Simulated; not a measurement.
# GaHClOF (SMILES [OH][Ga]([F])[Cl]) at wB97M-V/def2-SVPD

What is the vertical electron affinity of GaHClOF at wB97M-V/def2-SVPD? 

Program for the calculation: unnamed code.

93 further runs of the same task are left out: 93 set aside as unsound or not needed. Runs told in other sessions of the task aren't counted.

## 1. The molecule

GaHClOF: 5 atoms, total charge 0, spin state singlet. SMILES: `[OH][Ga]([F])[Cl]`. The shape is that of a PBE0-D4/def2-TZVP optimisation. This is one conformer, not always the lowest.

Bond lengths: O1–Ga2 1.761 Å, Ga2–F3 1.733 Å, Ga2–Cl4 2.115 Å, O1–H5 0.961 Å. Angles: O1–Ga2–F3 117.4°, O1–Ga2–Cl4 124.1°, F3–Ga2–Cl4 118.5°, Ga2–O1–H5 113.2°.

## 2. The energy at wB97M-V/def2-SVPD

molecule.yaml reads:

```yaml
crystal:
  periodic: [false, false, false]
  atoms:
    - {symbol: O, position_ang: [-0.411400, -1.212900, 0.567400]}
    - {symbol: Ga, position_ang: [0.024700, 0.194000, -0.397200]}
    - {symbol: F, position_ang: [-0.341800, 0.143700, -2.089800]}
    - {symbol: Cl, position_ang: [0.960300, 1.923100, 0.382300]}
    - {symbol: H, position_ang: [-0.182000, -1.121400, 1.495800]}
basis:
  gaussian:
    orbitals: def2-SVPD
output: {orbitals: {seedname: orbitals}}
hamiltonian:
  xc: {name: wB97M-V}
accuracy: high
```

Command:

```
$ dft run molecule.yaml --threads 1 --pin off --max-ram 3480MiB --events-out events.jsonl --progress --plain --runs-dir runs
```

Log:

```text
Warning: RAYON_NUM_THREADS=1 ignored (pool sized by the plan → 1); use --threads N
Functional definition: wB97M-V
  name "wB97M-V"
  parameter omega = 0.3/bohr
  parameter cx = 0.15
  parameter cx01 = 1.007
  parameter cx10 = 0.259
  parameter css00 = 0.443
  parameter css04 = -1.437
  parameter css10 = -4.535
  parameter css20 = -3.390
  parameter css43 = 4.278
  parameter cos00 = 1.000
  parameter cos10 = 1.358
  parameter cos20 = 2.924
  parameter cos21 = -8.812
  parameter cos60 = -1.390
  parameter cos61 = 9.142
  parameter b = 6.0
  parameter c = 0.01
  gx(w, u) = 1 - cx + cx01*u + cx10*w
  gss(w, u) = css00 + css04*u^4 + css10*w + css20*w^2 + css43*w^4*u^3
  gos(w, u) = cos00 + cos10*w + (cos20 + cos21*u)*w^2 + (cos60 + cos61*u)*w^6
  exchange = spin_sum(e_x_unif_sr(omega)*gx(b97_w, b97_u_x)) + cx*exact_x_sr(omega) + exact_x_lr(omega)
  correlation = spin_sum(e_c_pw_mod_same_spin*gss(b97_w, b97_u_same))
      + integral(e_c_pw_mod_opposite_spin*gos(b97_w_opposite, b97_u_opposite)) + vv10(b, c)
2245 factors; integrals over basis functions are off by at most 4.4e-9 eV
502 factors; integrals over basis functions are off by at most 1.9e-9 eV
mean field evaluation 1: about -69659.8501 eV, gradient 6.0e1 eV
mean field evaluation 2: about -69656.0175 eV, gradient 8.0e1 eV
mean field evaluation 4: about -69666.0041 eV, gradient 1.9e0 eV
mean field evaluation 8: about -69666.0619 eV, gradient 2.1e-1 eV
mean field evaluation 16: about -69666.0620 eV, gradient 6.7e-5 eV
mean field -69666.06204422 eV, -2560.1805587722 hartree, gradient 7.3e-8 eV, S^2 0.000000; 0 other end points of the search recorded, 0 dependent functions left out
reference -69666.06204914 eV, -2560.1805589531 hartree; 33, 33 occupied and 86, 86 virtual orbitals, 2245 factors
Total energy: -69666.06204914 eV, -2560.1805589531 hartree
```

Run time: 83 s. Hardware: 1 thread of Arm Neoverse V2, shared host; peak memory 0.78 GiB.

## 3. The doublet anion, same level

in.yaml reads:

```yaml
crystal:
  periodic: [false, false, false]
  atoms:
    - {symbol: O, position_ang: [-0.411400, -1.212900, 0.567400]}
    - {symbol: Ga, position_ang: [0.024700, 0.194000, -0.397200]}
    - {symbol: F, position_ang: [-0.341800, 0.143700, -2.089800]}
    - {symbol: Cl, position_ang: [0.960300, 1.923100, 0.382300]}
    - {symbol: H, position_ang: [-0.182000, -1.121400, 1.495800]}
basis:
  gaussian:
    orbitals: def2-SVPD
total_charge: -1
magnetization:
  spin_polarized: true
  initial_magnetization: 1
hamiltonian:
  xc: {name: wB97M-V}
accuracy: high
output: {orbitals: {seedname: orbitals}}
```

Command:

```
$ dft run in.yaml --threads 1 --pin off --max-ram 3480MiB --events-out events.jsonl --progress --plain --runs-dir runs
```

Log, cut to the lines that bear on the results:

```text
Warning: RAYON_NUM_THREADS=1 ignored (pool sized by the plan → 1); use --threads N
Functional definition: wB97M-V
  name "wB97M-V"
[...]
  gx(w, u) = 1 - cx + cx01*u + cx10*w
  gss(w, u) = css00 + css04*u^4 + css10*w + css20*w^2 + css43*w^4*u^3
  gos(w, u) = cos00 + cos10*w + (cos20 + cos21*u)*w^2 + (cos60 + cos61*u)*w^6
[...]
      + integral(e_c_pw_mod_opposite_spin*gos(b97_w_opposite, b97_u_opposite)) + vv10(b, c)
2246 factors; integrals over basis functions are off by at most 4.4e-9 eV
502 factors; integrals over basis functions are off by at most 1.9e-9 eV
[...]
mean field -69666.18927105 eV, -2560.1852342718 hartree, gradient 9.8e-8 eV, S^2 0.751579; 2 other end points of the search recorded, 0 dependent functions left out
reference -69666.18927329 eV, -2560.1852343541 hartree; 34, 33 occupied and 85, 86 virtual orbitals, 2246 factors
Total energy: -69666.18927329 eV, -2560.1852343541 hartree
```

Run time: 3.6 min. Hardware: 1 thread of Arm Neoverse V2, shared host; peak memory 1.3 GiB.

## 4. Summary of results

Level: wB97M-V/def2-SVPD.

| quantity | value |
| --- | --- |
| singlet GaHClOF: total energy | -2560.18056 Eh |
| singlet GaHClOF: HOMO energy | -12.15 eV |
| singlet GaHClOF: LUMO energy | -0.37 eV |
| singlet GaHClOF: HOMO–LUMO gap | 11.77 eV |
| doublet anion: total energy | -2560.18523 Eh |
| doublet anion: HOMO energy (highest over α and β) | -0.11 eV |
| doublet anion: LUMO energy (lowest over α and β) | 3.95 eV |
| doublet anion: ⟨S²⟩ | 0.752 |
| vertical electron affinity (to the doublet anion) | 0.127 eV |

In words: At fixed nuclei the extra electron is bound by 0.13 eV (12.3 kJ/mol).
